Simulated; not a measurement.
**CH3O (SMILES [CH2]O): UB2PLYP/def2-TZVPP**

Aim: the electronic atomisation energy of CH3O at UB2PLYP/def2-TZVPP, from 4 runs. 

Program for the calculation: unnamed code.

44 further runs of the same task are left out: 44 set aside as unsound or not needed.

## Step 1: The structure to begin with

The species is CH3O (5 atoms), meant as a doublet with charge 0. SMILES: `[CH2]O`. Geometry: relaxed at PBE0-D4/def2-TZVP. This is one conformer, not always the lowest.

Bond lengths: C1–O2 1.357 Å, C1–H3 1.080 Å, C1–H4 1.084 Å, O2–H5 0.960 Å. Angles: C1–O2–H5 109.6°, O2–C1–H3 113.9°, O2–C1–H4 119.2°, H3–C1–H4 121.2°.

## Step 2: A single-point energy at UB2PLYP/def2-TZVPP

Input file input.yaml:

```yaml
crystal:
  periodic: [false, false, false]
  atoms:
    - symbol: C
      position_ang: [-0.327200, -0.313600, 0.020200]
    - symbol: O
      position_ang: [0.269400, 0.900700, 0.120200]
    - symbol: H
      position_ang: [-1.375200, -0.266500, -0.236200]
    - symbol: H
      position_ang: [0.274300, -1.179600, -0.230000]
    - symbol: H
      position_ang: [1.208500, 0.785300, 0.284400]
basis:
  gaussian: {orbitals: def2-TZVPP}
magnetization: {spin_polarized: true, initial_magnetization: 1}
hamiltonian: {xc: {name: B2PLYP}}
correlation: {frozen_orbitals: {C: 1, H: 0, O: 1}}
accuracy: high
output: {orbitals: {seedname: orbitals}}
```

Command:

```sh
$ dft run input.yaml --threads 1 --pin off --max-ram 3480MiB --events-out events.jsonl --progress --plain --runs-dir runs
```

Standard output:

```text
Warning: RAYON_NUM_THREADS=1 ignored (pool sized by the plan → 1); use --threads N
Functional definition: B2PLYP
  name "B2PLYP"
  parameter a = 0.53
  parameter c = 0.27
  exchange = (1 - a)*b88_x + a*exact_x
  correlation = (1 - c)*lyp_c + c*(mp2_os + mp2_ss)
1789 factors; integrals over basis functions are off by at most 3.7e-9 eV
mean field evaluation 1: about -3124.2328 eV, gradient 2.4e1 eV
mean field evaluation 2: about -3124.2716 eV, gradient 2.4e1 eV
mean field evaluation 4: about -3126.4254 eV, gradient 3.1e0 eV
mean field evaluation 8: about -3126.4694 eV, gradient 1.1e-1 eV
mean field evaluation 16: about -3126.4696 eV, gradient 1.6e-4 eV
mean field -3126.46964081 eV, -114.8956401024 hartree, gradient 8.1e-8 eV, S^2 0.756566; 0 other end points of the search recorded, 0 dependent functions left out
2 core orbitals not correlated: weight in the atoms' cores, before any rotation towards them, 1.000 or more for the frozen orbitals, at most 0.000 for the correlated occupied ones
reference -3126.46966067 eV, -114.8956408323 hartree; 7, 6 occupied and 95, 96 virtual orbitals, 1789 factors
second order -12.84583267 eV of doubles, -0.00000000 eV of singles
Total energy: -3129.93803549 eV, -115.0231012560 hartree
```

Run time: 8.4 s. Hardware: 1 thread of Arm Neoverse V1, shared host; peak memory 0.29 GiB.

## Step 3: The C atom at the same level

Input file run.yaml:

```yaml
crystal:
  periodic: [false, false, false]
  atoms:
    - symbol: C
      position_ang: [0.000000, 0.000000, 0.000000]
basis:
  gaussian:
    orbitals: def2-TZVPP
accuracy: high
hamiltonian:
  xc: {name: B2PLYP}
magnetization:
  spin_polarized: true
  initial_magnetization: 2
correlation:
  frozen_orbitals: {C: 1}
```

Run the same way, it converges to -37.82703 Eh (log not shown).

## Step 4: The H atom

Input file input.yaml:

```yaml
crystal:
  periodic: [false, false, false]
  atoms:
    - symbol: H
      position_ang: [0.000000, 0.000000, 0.000000]
basis:
  gaussian:
    orbitals: def2-TZVPP
magnetization:
  spin_polarized: true
  initial_magnetization: 1
hamiltonian:
  xc: {name: B2PLYP}
correlation:
  frozen_orbitals: {H: 0}
accuracy: high
```

Command:

```sh
$ dft run input.yaml --threads 1 --pin off --max-ram 3480MiB --events-out events.jsonl --progress --plain --runs-dir runs
```

Standard output, shortened:

```text
Warning: RAYON_NUM_THREADS=1 ignored (pool sized by the plan → 1); use --threads N
[... 6 set-up lines as earlier in the session ...]
92 factors; integrals over basis functions are off by at most 9.3e-10 eV
mean field evaluation 1: about -13.5553 eV, gradient 9.2e-1 eV
mean field evaluation 2: about -13.5550 eV, gradient 9.2e-1 eV
mean field evaluation 4: about -13.5680 eV, gradient 4.0e-3 eV
mean field evaluation 8: about -13.5679 eV, gradient 2.0e-8 eV
mean field -13.56793857 eV, -0.4986125459 hartree, gradient 1.1e-8 eV, S^2 0.750000; 0 other end points of the search recorded, 0 dependent functions left out
reference -13.56795340 eV, -0.4986130906 hartree; 1, 0 occupied and 13, 14 virtual orbitals, 92 factors
second order 0.00000000 eV of doubles, -0.00000000 eV of singles
Total energy: -13.56795340 eV, -0.4986130906 hartree
```

Wall time 0.16 s (1 thread of Arm Neoverse V1, shared host).

## Step 5: The O atom

Input file job.yaml:

```yaml
crystal:
  periodic: [false, false, false]
  atoms:
    - {symbol: O, position_ang: [0.000000, 0.000000, 0.000000]}
basis:
  gaussian: {orbitals: def2-TZVPP}
magnetization: {spin_polarized: true, initial_magnetization: 2}
hamiltonian: {xc: {name: B2PLYP}}
correlation: {frozen_orbitals: {O: 1}}
accuracy: high
```

Run the same way, it converges to -75.05191 Eh (log not shown).

## Step 6: Summary of results

At UB2PLYP/def2-TZVPP, 2 core orbitals frozen:

```
                                                          quantity          value
                                            molecule: total energy  -115.02310 Eh
molecule: HOMO energy (SCF part's orbitals) (highest over α and β)       -6.62 eV
 molecule: LUMO energy (SCF part's orbitals) (lowest over α and β)        1.06 eV
                                                    molecule: ⟨S²⟩          0.757
                                              C atom: total energy   -37.82703 Eh
                                                      C atom: ⟨S²⟩          2.006
                                              H atom: total energy    -0.49861 Eh
                                                      H atom: ⟨S²⟩          0.750
                                              O atom: total energy   -75.05191 Eh
                                                      O atom: ⟨S²⟩          2.005
                                     electronic atomisation energy      17.642 eV
```

What this shows: Taking the molecule apart into free atoms costs 17.64 eV (407 kcal/mol), before zero-point energy and without spin-orbit coupling.
